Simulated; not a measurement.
# Ge: structure types compared

Which of 2 starting structures gives the lowest energy for Ge? Each is relaxed alike.

Method: DFT PBE, scalar-relativistic, plane waves, PAW.

## (1) The structure to begin with

The structure is hexagonal, space group P6_3/mmc (No. 194). The conventional cell has a = 3.285 Å, b = 3.285 Å, c = 5.332 Å, α = 90.00°, β = 90.00°, γ = 120.00°. Around Ge (site symmetry -6m2) lie 12 Ge at 3.27 to 3.29 Å.

Structure file:

```cif
data_structure
_symmetry_space_group_name_H-M 'P6_3/mmc'
_symmetry_Int_Tables_number 194
_cell_length_a 3.2853
_cell_length_b 3.2853
_cell_length_c 5.3322
_cell_angle_alpha 90.000
_cell_angle_beta 90.000
_cell_angle_gamma 120.000
_cell_volume 49.84
loop_
_atom_site_label
_atom_site_type_symbol
_atom_site_symmetry_multiplicity
_atom_site_Wyckoff_symbol
_atom_site_fract_x
_atom_site_fract_y
_atom_site_fract_z
_atom_site_occupancy
Ge1 Ge 2 c 0.33333 0.66667 0.25000 1
```

This is candidate A: hcp type (P6_3/mmc, No. 194).

## (2) Quick check of gap, pressure and forces (candidate A)

input.yaml reads:

```yaml
crystal:
  lattice:
    - [3.2853008098, 0.0, 0.0]
    - [-1.6426504049, 2.8451539603, 0.0]
    - [0.0, 0.0, 5.3322172022]
  atoms:
    - { symbol: Ge, position: [0.3333333333, 0.6666666667, 0.25] }
    - { symbol: Ge, position: [0.6666666667, 0.3333333333, 0.75] }
basis:
  ecutwfc: 420
kpoints:
  mp_grid: { grid: [6, 6, 4] }
hamiltonian:
  xc: pbe
scf:
  occupations: { method: gaussian, width: 0.1 }
  lower_state_search: "off"
output:
  forces: true
  stress: true
  eigenvalues: true
```

The program printed, cut to the lines that bear on the results:

```text
Warning: RAYON_NUM_THREADS=1 ignored (pool sized by the plan → 1); use --threads N
[...]
Pseudopotentials: kind: paw
Pseudopotential: Ge, paw, valence charge 14, recommended cutoff 420 eV (normal), Ge.paw
Functional definition: PBE
[...]
Crystal: 2 atoms, lattice volume = 49.841 Å³
Basis set: ecut = 420 eV, 989 PW (Γ), exchange–correlation on 48×48×72 points (8 copies of the dense FFT grid, shifted against one another)
Bands: 18, of which v1, the nominal top of the filled ones, is band 14 counted from 1 (13 counted from 0)
Symmetry: 24 space group operations
Space group: P63/mmc (ITA 194), of the structure as read, at distance tolerance 3.7e-5 Å
k-points: 21 of 144
[...]
SCF converged after 6 iterations
Free energy (F): -8588.824769 eV
[...]
E sigma→0 (E₀):  -8588.815047 eV
Entropy (-TS):   -0.019443 eV (-9.722 meV/atom)
Fermi energy:    7.397741 eV
[...]
--- Forces (eV/Å), atoms counted from 1 ---
  atom   1  Ge    -0.00000000    -0.00000000     0.00000000
  atom   2  Ge    -0.00000000     0.00000000     0.00000000
[...]
--- Stress (GPa, compression-positive) ---
       -8.937239       0.000000       0.000000
       -0.000000      -8.937239       0.000000
        0.000000       0.000000      -9.136975
  P = ⅓ Tr σ = -9.0038 GPa (-90.038 kbar)
--- Band table (eV; the first three rows and the last of 21) ---
  k-point 0: bands = ["-17.3091", "-17.3091", "-17.3066", "-17.3066", "-17.3027", "-17.3005", "-17.2931", "-17.2931", "-17.2675", "-17.2675", "-3.7222", "-0.0052", "3.4091", "12.4370", "12.4370", "13.8423", "13.8423", "14.1408"]
[...]
```

It took 1 s on 1 thread of an Arm CPU, shared host; peak memory 0.35 GiB.

The probe gives pressure -9.0 GPa, largest force 0.00 eV/Å, gap on this mesh none (metal). With stress or forces this large, a rough relaxation on a coarse mesh goes ahead of the careful one.

## (3) Rough relaxation on the coarse mesh (candidate A)

Changes to input.yaml since step 2:

```diff
@@ -21 +21,6 @@
   eigenvalues: true
+relax:
+  adjacent_minimum: "off"
+  f_tol: 0.04
+  max_steps: 70
+  cell: { stress_tol: 0.4 }
```

The program printed:

```text
Warning: RAYON_NUM_THREADS=1 ignored (pool sized by the plan → 1); use --threads N
Engine: dft, aarch64-unknown-linux-gnu
[... 3 set-up lines as earlier in the session ...]
  parameter kappa = 0.804
  parameter beta = 0.06672455060314922
  exchange = pbe_x(kappa = kappa, mu = beta*pi^2/3)
  correlation = pbe_c(beta = beta)
Crystal: 2 atoms, lattice volume = 49.841 Å³
Basis set: ecut = 420 eV, 989 PW (Γ), exchange–correlation on 48×48×72 points (8 copies of the dense FFT grid, shifted against one another)
Bands: 18, of which v1, the nominal top of the filled ones, is band 14 counted from 1 (13 counted from 0)
[... 2 set-up lines as earlier in the session ...]
k-points: 21 of 144
Non-local potential: Ge, projectors of the file, l = 0: 2, l = 1: 2, l = 2: 3, l = 3: 1
PAW form: soft (Blöchl's): semilocal exchange-correlation on the pseudo side does not see the compensation charge
PAW one-centre angular grid: Ge, 590 points (default); XC on 64 Gauss nodes
Initial density: superposition of atomic densities (neutral atoms: chi_scale 0, normalization atom), corrected by the library's trained network
Initial wavefunctions: pseudopotential atomic-orbital guess
Functional: x = pbe(κ = 0.804, μ = 0.2195149727645171), c = pbe(β = 0.06672455060314922)
SCF iter   1: F=—  HF=-8588.825445 eV  |F-HF|=—  |Δ(HF+E_count)|=         —  Δρ=1.19e-3  dr2=7.90e-4  ethr=1.77e-3  ⟨swp⟩=4.8  Hψ=1537  notcnv=0
preconditioner: auto → none  [insulator: Δε(μ)=0.435 eV  Ē_g=21.920 eV  σ=0.100 eV  W_gap=0.52  n_scr=10 (ndim 8)  ℏωp=27.8 eV  f_vac=0.000  D(μ)=3.89/eV (n_scr^D=36)  ε∞_Penn≈2.6]
SCF iter   2: F=—  HF=-8588.824708 eV  |F-HF|=—  |Δ(HF+E_count)|=   7.38e-4  Δρ=5.02e-4  dr2=1.20e-4  ethr=2.82e-6  ⟨swp⟩=2.0  Hψ=622  notcnv=0
SCF iter   3: F=—  HF=-8588.824743 eV  |F-HF|=—  |Δ(HF+E_count)|=   3.51e-5  Δρ=7.00e-5  dr2=1.27e-6  ethr=4.29e-7  ⟨swp⟩=2.0  Hψ=455  notcnv=0
SCF iter   4: F=—  HF=-8588.824768 eV  |F-HF|=—  |Δ(HF+E_count)|=   2.55e-5  Δρ=3.11e-5  dr2=2.09e-7  ethr=4.52e-9  ⟨swp⟩=2.0  Hψ=665  notcnv=0
iter 5 did not close the SCF: its close was put off for the readings that it lacked (scf_convergence_deferred on its scf_iter line)
SCF iter   5: F=-8588.824769 eV  HF=-8588.824769 eV  |F-HF|=3.11e-8  |Δ(HF+E_count)|=   5.34e-7  Δρ=7.66e-6  dr2=1.23e-8  ethr=7.47e-10  ⟨swp⟩=3.0  Hψ=665  notcnv=0
SCF iter   6: F=-8588.824769 eV  HF=-8588.824769 eV  |F-HF|=3.82e-10  |Δ(HF+E_count)|=   3.45e-8  Δρ=1.22e-6  dr2=3.64e-10  ethr=4.39e-11  ⟨swp⟩=2.4  Hψ=1053  notcnv=0
SCF 1 converged in 6 iterations: F = -8588.824769 eV  dr2 = 3.64e-10
relax step   1: F+E_penalty+E_count = -8588.82476882 eV  Δ(F+E_penalty+E_count) = +0.000e0 eV  max|allowed force component| = 5.551e-17 eV/Å  Δτ_max = 0.0000 Å  P = -9.004 GPa  Ω = 49.841 Å³  (6 SCF iters, dr2 threshold 1.00e-7 eV, accepted)
Crystal: 2 atoms, lattice volume = 43.010 Å³
Basis set: ecut = 420 eV, 833 PW (Γ), exchange–correlation on 48×48×72 points (8 copies of the dense FFT grid, shifted against one another)
Initial density: handed on by an earlier stage of this run
Initial wavefunctions: those handed on with the density
iter 1 solved again at ethr=4.72e-6 eV; its pass at ethr=3.10e-3 eV (dr2=1.32e-3 eV) is discarded
SCF iter   1: F=—  HF=-8589.171539 eV  |F-HF|=—  |Δ(HF+E_count)|=         —  Δρ=2.37e-3  dr2=1.33e-3  ethr=4.72e-6  ⟨swp⟩=1.1  Hψ=2040  notcnv=0
preconditioner: auto → none  [insulator: Δε(μ)=0.318 eV  Ē_g=22.497 eV  σ=0.100 eV  W_gap=0.55  n_scr=10 (ndim 8)  ℏωp=30.0 eV  f_vac=0.000  D(μ)=1.19/eV (n_scr^D=2)  ε∞_Penn≈2.8]
SCF iter   2: F=—  HF=-8589.171578 eV  |F-HF|=—  |Δ(HF+E_count)|=   3.92e-5  Δρ=1.30e-3  dr2=2.60e-4  ethr=4.72e-6  ⟨swp⟩=2.9  Hψ=676  notcnv=0
SCF iter   3: F=—  HF=-8589.171705 eV  |F-HF|=—  |Δ(HF+E_count)|=   1.27e-4  Δρ=1.65e-4  dr2=9.02e-6  ethr=9.28e-7  ⟨swp⟩=2.0  Hψ=658  notcnv=0
SCF iter   4: F=—  HF=-8589.171726 eV  |F-HF|=—  |Δ(HF+E_count)|=   2.01e-5  Δρ=3.71e-5  dr2=6.62e-7  ethr=3.22e-8  ⟨swp⟩=2.0  Hψ=670  notcnv=0
iter 5 did not close the SCF: its close was put off for the readings that it lacked (scf_convergence_deferred on its scf_iter line)
SCF iter   5: F=-8589.171725 eV  HF=-8589.171725 eV  |F-HF|=7.49e-10  |Δ(HF+E_count)|=   6.96e-8  Δρ=1.42e-6  dr2=4.73e-10  ethr=2.37e-9  ⟨swp⟩=2.0  Hψ=460  notcnv=0
SCF iter   6: F=-8589.171725 eV  HF=-8589.171725 eV  |F-HF|=7.28e-12  |Δ(HF+E_count)|=   1.16e-9  Δρ=2.30e-7  dr2=1.10e-11  ethr=1.69e-12  ⟨swp⟩=1.0  Hψ=1106  notcnv=0
SCF 2 converged in 6 iterations: F = -8589.171725 eV  dr2 = 1.10e-11
relax step   2: F+E_penalty+E_count = -8589.17172548 eV  Δ(F+E_penalty+E_count) = -3.470e-1 eV  max|allowed force component| = 7.401e-17 eV/Å  Δτ_max = 0.0000 Å  P = -6.063 GPa  Ω = 43.010 Å³  energy of the carried Pulay correction = +1.004e-3 eV  (6 SCF iters, dr2 threshold 2.00e-7 eV, accepted)
Crystal: 2 atoms, lattice volume = 37.662 Å³
Basis set: ecut = 420 eV, 725 PW (Γ), exchange–correlation on 48×48×72 points (8 copies of the dense FFT grid, shifted against one another)
iter 1 solved again at ethr=4.06e-6 eV; its pass at ethr=3.10e-3 eV (dr2=1.14e-3 eV) is discarded
SCF iter   1: F=—  HF=-8589.269405 eV  |F-HF|=—  |Δ(HF+E_count)|=         —  Δρ=2.13e-3  dr2=1.18e-3  ethr=4.06e-6  ⟨swp⟩=2.2  Hψ=2332  notcnv=0
preconditioner: auto → none  [insulator: Δε(μ)=0.533 eV  Ē_g=23.058 eV  σ=0.100 eV  W_gap=0.69  n_scr=10 (ndim 8)  ℏωp=32.0 eV  f_vac=0.000  D(μ)=1.47/eV (n_scr^D=10)  ε∞_Penn≈2.9]
SCF iter   2: F=—  HF=-8589.269534 eV  |F-HF|=—  |Δ(HF+E_count)|=   1.29e-4  Δρ=1.07e-3  dr2=2.25e-4  ethr=4.06e-6  ⟨swp⟩=2.4  Hψ=667  notcnv=0
SCF iter   3: F=—  HF=-8589.269665 eV  |F-HF|=—  |Δ(HF+E_count)|=   1.31e-4  Δρ=1.11e-4  dr2=3.59e-6  ethr=8.03e-7  ⟨swp⟩=3.0  Hψ=683  notcnv=0
SCF iter   4: F=—  HF=-8589.269671 eV  |F-HF|=—  |Δ(HF+E_count)|=   6.41e-6  Δρ=5.13e-5  dr2=6.38e-7  ethr=1.28e-8  ⟨swp⟩=2.0  Hψ=671  notcnv=0
iter 5 did not close the SCF: its close was put off for the readings that it lacked (scf_convergence_deferred on its scf_iter line)
SCF iter   5: F=-8589.269672 eV  HF=-8589.269672 eV  |F-HF|=2.98e-10  |Δ(HF+E_count)|=   5.54e-8  Δρ=3.44e-6  dr2=2.52e-9  ethr=2.28e-9  ⟨swp⟩=2.7  Hψ=616  notcnv=0
SCF iter   6: F=-8589.269672 eV  HF=-8589.269672 eV  |F-HF|=2.00e-11  |Δ(HF+E_count)|=  2.09e-10  Δρ=3.00e-7  dr2=1.24e-11  ethr=9.01e-12  ⟨swp⟩=1.0  Hψ=1105  notcnv=0
SCF 3 converged in 6 iterations: F = -8589.269672 eV  dr2 = 1.24e-11
relax step   3: F+E_penalty+E_count = -8589.26967152 eV  Δ(F+E_penalty+E_count) = -9.795e-2 eV  max|allowed force component| = 2.267e-16 eV/Å  Δτ_max = 0.0000 Å  P = +1.156 GPa  Ω = 37.662 Å³  energy of the carried Pulay correction = +1.904e-3 eV  (6 SCF iters, dr2 threshold 2.00e-7 eV, accepted)
Crystal: 2 atoms, lattice volume = 38.258 Å³
iter 1 solved again at ethr=3.05e-7 eV; its pass at ethr=3.10e-3 eV (dr2=8.53e-5 eV) is discarded
SCF iter   1: F=—  HF=-8589.274239 eV  |F-HF|=—  |Δ(HF+E_count)|=         —  Δρ=4.22e-4  dr2=7.92e-5  ethr=3.05e-7  ⟨swp⟩=2.4  Hψ=2207  notcnv=0
preconditioner: auto → none  [insulator: Δε(μ)=0.577 eV  Ē_g=23.024 eV  σ=0.100 eV  W_gap=0.69  n_scr=10 (ndim 8)  ℏωp=31.8 eV  f_vac=0.000  D(μ)=1.47/eV (n_scr^D=10)  ε∞_Penn≈2.9]
SCF iter   2: F=—  HF=-8589.274228 eV  |F-HF|=—  |Δ(HF+E_count)|=   1.12e-5  Δρ=1.75e-4  dr2=1.22e-5  ethr=2.83e-7  ⟨swp⟩=1.0  Hψ=379  notcnv=0
iter 3 did not close the SCF: its close was put off for the readings that it lacked (scf_convergence_deferred on its scf_iter line)
SCF iter   3: F=-8589.274227 eV  HF=-8589.274227 eV  |F-HF|=4.49e-8  |Δ(HF+E_count)|=   6.42e-7  Δρ=1.69e-5  dr2=6.63e-8  ethr=4.35e-8  ⟨swp⟩=1.9  Hψ=431  notcnv=0
iter 4 did not close the SCF: its close was put off for the readings that it lacked (scf_convergence_deferred on its scf_iter line)
SCF iter   4: F=-8589.274227 eV  HF=-8589.274227 eV  |F-HF|=5.40e-8  |Δ(HF+E_count)|=   7.75e-8  Δρ=9.16e-6  dr2=1.66e-8  ethr=2.37e-10  ⟨swp⟩=2.0  Hψ=671  notcnv=0
iter 5 did not close the SCF: its close was put off for the readings that it lacked (scf_convergence_deferred on its scf_iter line)
SCF iter   5: F=-8589.274227 eV  HF=-8589.274227 eV  |F-HF|=1.31e-10  |Δ(HF+E_count)|=   2.37e-8  Δρ=9.19e-7  dr2=2.55e-10  ethr=5.92e-11  ⟨swp⟩=2.0  Hψ=670  notcnv=0
SCF iter   6: F=-8589.274227 eV  HF=-8589.274227 eV  |F-HF|=0.00e0  |Δ(HF+E_count)|=  6.55e-11  Δρ=1.04e-7  dr2=1.45e-12  ethr=1.00e-12  ⟨swp⟩=1.0  Hψ=1144  notcnv=0
SCF 4 converged in 6 iterations: F = -8589.274227 eV  dr2 = 1.45e-12
relax step   4: F+E_penalty+E_count = -8589.27422701 eV  Δ(F+E_penalty+E_count) = -4.555e-3 eV  max|allowed force component| = 6.476e-17 eV/Å  Δτ_max = 0.0000 Å  P = -0.067 GPa  Ω = 38.258 Å³  energy of the carried Pulay correction = +1.797e-3 eV  (6 SCF iters, dr2 threshold 2.00e-7 eV, accepted)
Crystal: 2 atoms, lattice volume = 38.204 Å³
Basis set: ecut = 420 eV, 713 PW (Γ), exchange–correlation on 48×48×72 points (8 copies of the dense FFT grid, shifted against one another)
iter 1 solved again at ethr=3.63e-8 eV; its pass at ethr=3.10e-3 eV (dr2=1.02e-5 eV) is discarded
SCF iter   1: F=—  HF=-8589.274556 eV  |F-HF|=—  |Δ(HF+E_count)|=         —  Δρ=1.68e-4  dr2=1.29e-5  ethr=3.63e-8  ⟨swp⟩=2.0  Hψ=1983  notcnv=0
preconditioner: auto → none  [insulator: Δε(μ)=0.585 eV  Ē_g=23.026 eV  σ=0.100 eV  W_gap=0.66  n_scr=10 (ndim 8)  ℏωp=31.8 eV  f_vac=0.000  D(μ)=1.44/eV (n_scr^D=10)  ε∞_Penn≈2.9]
SCF iter   2: F=—  HF=-8589.274553 eV  |F-HF|=—  |Δ(HF+E_count)|=   2.58e-6  Δρ=7.11e-5  dr2=1.95e-6  ethr=3.63e-8  ⟨swp⟩=1.7  Hψ=414  notcnv=0
iter 3 did not close the SCF: its close was put off for the readings that it lacked (scf_convergence_deferred on its scf_iter line)
SCF iter   3: F=-8589.274552 eV  HF=-8589.274553 eV  |F-HF|=4.41e-8  |Δ(HF+E_count)|=   5.14e-7  Δρ=6.83e-6  dr2=1.47e-8  ethr=6.96e-9  ⟨swp⟩=2.1  Hψ=505  notcnv=0
iter 4 did not close the SCF: its close was put off for the readings that it lacked (scf_convergence_deferred on its scf_iter line)
SCF iter   4: F=-8589.274553 eV  HF=-8589.274553 eV  |F-HF|=1.06e-9  |Δ(HF+E_count)|=   1.91e-8  Δρ=3.92e-6  dr2=2.07e-9  ethr=5.24e-11  ⟨swp⟩=2.0  Hψ=671  notcnv=0
iter 5 did not close the SCF: its close was put off for the readings that it lacked (scf_convergence_deferred on its scf_iter line)
SCF iter   5: F=-8589.274553 eV  HF=-8589.274553 eV  |F-HF|=2.36e-11  |Δ(HF+E_count)|=   1.28e-9  Δρ=5.53e-7  dr2=7.76e-11  ethr=7.39e-12  ⟨swp⟩=2.4  Hψ=564  notcnv=0
SCF iter   6: F=-8589.274553 eV  HF=-8589.274553 eV  |F-HF|=5.46e-12  |Δ(HF+E_count)|=  1.09e-11  Δρ=1.49e-8  dr2=4.03e-14  ethr=1.00e-12  ⟨swp⟩=1.0  Hψ=840  notcnv=0
SCF 5 converged in 6 iterations: F = -8589.274553 eV  dr2 = 4.03e-14
relax step   5: F+E_penalty+E_count = -8589.27455251 eV  Δ(F+E_penalty+E_count) = -3.255e-4 eV  max|allowed force component| = 9.252e-18 eV/Å  Δτ_max = 0.0000 Å  P = -0.031 GPa  Ω = 38.204 Å³  energy of the carried Pulay correction = +1.807e-3 eV  (6 SCF iters, dr2 threshold 2.00e-7 eV, accepted)
Initial wavefunctions: pseudopotential atomic-orbital guess (no wavefunctions were taken with the density)
iter 1 solved again at ethr=6.05e-9 eV; its pass at ethr=3.10e-3 eV (dr2=1.69e-6 eV) is discarded
SCF iter   1: F=—  HF=-8589.272538 eV  |F-HF|=—  |Δ(HF+E_count)|=         —  Δρ=1.45e-4  dr2=1.87e-6  ethr=6.05e-9  ⟨swp⟩=3.3  Hψ=2596  notcnv=0
preconditioner: auto → none  [insulator: Δε(μ)=0.585 eV  Ē_g=23.027 eV  σ=0.100 eV  W_gap=0.66  n_scr=10 (ndim 8)  ℏωp=31.8 eV  f_vac=0.000  D(μ)=1.44/eV (n_scr^D=10)  ε∞_Penn≈2.9]
SCF iter   2: F=—  HF=-8589.272537 eV  |F-HF|=—  |Δ(HF+E_count)|=   1.02e-6  Δρ=1.37e-4  dr2=2.93e-6  ethr=6.05e-9  ⟨swp⟩=2.0  Hψ=671  notcnv=0
SCF iter   3: F=—  HF=-8589.272539 eV  |F-HF|=—  |Δ(HF+E_count)|=   1.63e-6  Δρ=2.86e-5  dr2=7.82e-8  ethr=6.05e-9  ⟨swp⟩=2.0  Hψ=665  notcnv=0
SCF iter   4: F=—  HF=-8589.272539 eV  |F-HF|=—  |Δ(HF+E_count)|=   1.23e-7  Δρ=5.61e-6  dr2=5.74e-9  ethr=2.79e-10  ⟨swp⟩=2.0  Hψ=671  notcnv=0
iter 5 did not close the SCF: its close was put off for the readings that it lacked (scf_convergence_deferred on its scf_iter line)
SCF iter   5: F=-8589.272539 eV  HF=-8589.272539 eV  |F-HF|=1.82e-12  |Δ(HF+E_count)|=  6.58e-10  Δρ=8.49e-8  dr2=1.18e-12  ethr=2.05e-11  ⟨swp⟩=2.1  Hψ=461  notcnv=0
SCF iter   6: F=-8589.272539 eV  HF=-8589.272539 eV  |F-HF|=3.64e-12  |Δ(HF+E_count)|=    0.00e0  Δρ=1.35e-8  dr2=3.05e-14  ethr=1.00e-12  ⟨swp⟩=1.2  Hψ=845  notcnv=0
SCF 6 converged in 6 iterations: F = -8589.272539 eV  dr2 = 3.05e-14
relax step   6: F+E_penalty+E_count = -8589.27253876 eV  Δ(F+E_penalty+E_count) = +2.014e-3 eV  max|allowed force component| = 2.776e-17 eV/Å  Δτ_max = 0.0000 Å  P = -0.033 GPa  Ω = 38.204 Å³  stress off target by 1.60e-1 GPa  SCF on the basis re-selected at this cell (its energy is not comparable with the rows above)  (6 SCF iters)
basis re-selected at this cell: Δ(F+E_penalty+E_count) = +2.014e-3 eV, ΔP = -0.001 GPa vs the last step (what re-selecting the basis moved, of the pressure what is left beyond the Pulay correction that the steps carried, after the strain that the cell walked since its last selection, with what the two solves' SCF thresholds leave and, on support functions, any second-order correction that the steps lacked; it is no measure of the basis error at this ecutwfc). This SCF's stress stands 1.60e-1 GPa from its target on what of the cell is left free (relax.cell.stress_tol is 4.00e-1 GPa) and its largest allowed force component is 2.78e-17 eV/Å (relax.f_tol is 4.00e-2 eV/Å): within both
SCF converged after 6 iterations
Free energy (F): -8589.272539 eV
Harris-Foulkes:  -8589.272539 eV  (|F-HF|=3.64e-12)
Internal energy: -8589.265324 eV  (E = F + TS)
E sigma→0 (E₀):  -8589.268932 eV
Entropy (-TS):   -0.007214 eV (-3.607 meV/atom)
Fermi energy:    11.186809 eV
--- Per-component energies (eV) ---
  E_band       = -230.895819
  E_kinetic    = 219.921788
  E_local      = -4273.139352  (includes V_loc(G=0)·N_el)
  E_nonlocal   = 829.969587
  E_hartree    = 1866.597353
  E_xc         = -151.008483
  E_vxc        = -128.781176  (∫ρ·V_xc dr)
  E_paw        = -4032.268642  (= ΣΔE_a)
  E_vpaw       = -612.062081  (= ΣTr[D̂ρ^β])
  E_aug_tail   = 0.000711  (compensation charges beyond the density's cutoff)
  E_ewald      = -3049.338286
  E_smearing   = -0.007214  (= −TS)
  E_closure    = -0.000000  (closes the sum)
  Σ components = -8589.272539   (vs F -8589.272539, Δ=0.00e0)
--- Forces (eV/Å), atoms counted from 1 ---
  atom   1  Ge    -0.00000000    -0.00000000     0.00000000
  atom   2  Ge    -0.00000000     0.00000000     0.00000000
  max |Σ_I F_I| component: 9.25e-17 eV/Å
--- Stress (GPa, compression-positive) ---
        0.030969       0.000000       0.000000
        0.000000       0.030969       0.000000
        0.000000       0.000000      -0.159782
  P = ⅓ Tr σ = -0.0326 GPa (-0.326 kbar)
--- Band table (eV; the first three rows and the last of 21) ---
  k-point 0: bands = ["-13.8214", "-13.8196", "-13.8180", "-13.8180", "-13.8112", "-13.8112", "-13.7881", "-13.7881", "-13.7323", "-13.7323", "-2.1453", "3.0144", "5.4637", "17.6838", "17.6838", "19.5415", "19.5415", "19.8445"]
  k-point 1: bands = ["-13.8222", "-13.8222", "-13.8206", "-13.8193", "-13.8151", "-13.8151", "-13.7747", "-13.7747", "-13.7376", "-13.7376", "-1.7611", "1.2511", "7.9792", "16.6476", "17.9655", "17.9655", "19.3390", "19.3390"]
  k-point 2: bands = ["-13.8217", "-13.8217", "-13.8217", "-13.8217", "-13.8193", "-13.8193", "-13.7531", "-13.7531", "-13.7531", "-13.7531", "-0.6129", "-0.6129", "12.0573", "12.0573", "18.6756", "18.6756", "18.6756", "18.6756"]
  k-point 20: bands = ["-13.8268", "-13.8268", "-13.7919", "-13.7919", "-13.7766", "-13.7766", "-13.7749", "-13.7749", "-13.7286", "-13.7286", "5.0431", "5.0431", "7.5013", "7.5013", "8.6035", "8.6035", "16.8847", "16.8847"]
--- Relaxed structure (5 steps of the walk, 5 accepted, 1 SCFs on fresh bases) ---
  F+E_penalty+E_count = -8589.27253876 eV   max|allowed force component| = 2.776e-17 eV/Å   (the final SCF, on the basis selected at the relaxed cell)
  cell:  # Å, volume = 38.2035 Å³
    - [2.9967013759760226, -3.581883645596133e-36, 0.0]
    - [-1.4983506879880113, 2.595219519151018, 0.0]
    - [0.0, 0.0, 4.912312943986965]
  atoms:
    - { symbol: Ge, position: [0.3333333333333333, 0.6666666666666666, 0.24999999999999997] }
    - { symbol: Ge, position: [0.6666666666666666, 0.3333333333333333, 0.7499999999999999] }
```

Run time: 6.4 s. Hardware: 1 thread of an Arm CPU, shared host; peak memory 0.36 GiB.

Relaxation path:

```csv
step,E - E(step 1) (eV/cell),largest force component (eV/Å),pressure (GPa),volume (Å³)
1,0.0000,0.0000,-9.00,49.84
2,-0.3470,0.0000,-6.06,43.01
3,-0.4449,0.0000,1.16,37.66
4,-0.4495,0.0000,-0.07,38.26
5,-0.4498,0.0000,-0.03,38.20
6,-0.4478,0.0000,-0.03,38.20
```

Step 1 is the start. Step 6 repeats the geometry before it on a plane-wave basis chosen anew for that cell, so its energy need not be comparable with the rows above.

|  | before | after | change |
| --- | --- | --- | --- |
| a (Å) | 3.285 | 2.997 | -8.8 % |
| b (Å) | 3.285 | 2.997 | -8.8 % |
| c (Å) | 5.332 | 4.912 | -7.9 % |
| volume (Å³/atom) | 24.92 | 19.10 | -23.3 % |
| shortest distance (Å) | 3.272 | 2.997 | -8.4 % |
| space group (0.01 Å) | P6_3/mmc | P6_3/mmc | same |

Forces and stress were held to the start's 24 operations: a distortion of lower symmetry was not tested.

(Continued in part 2 of 4.)
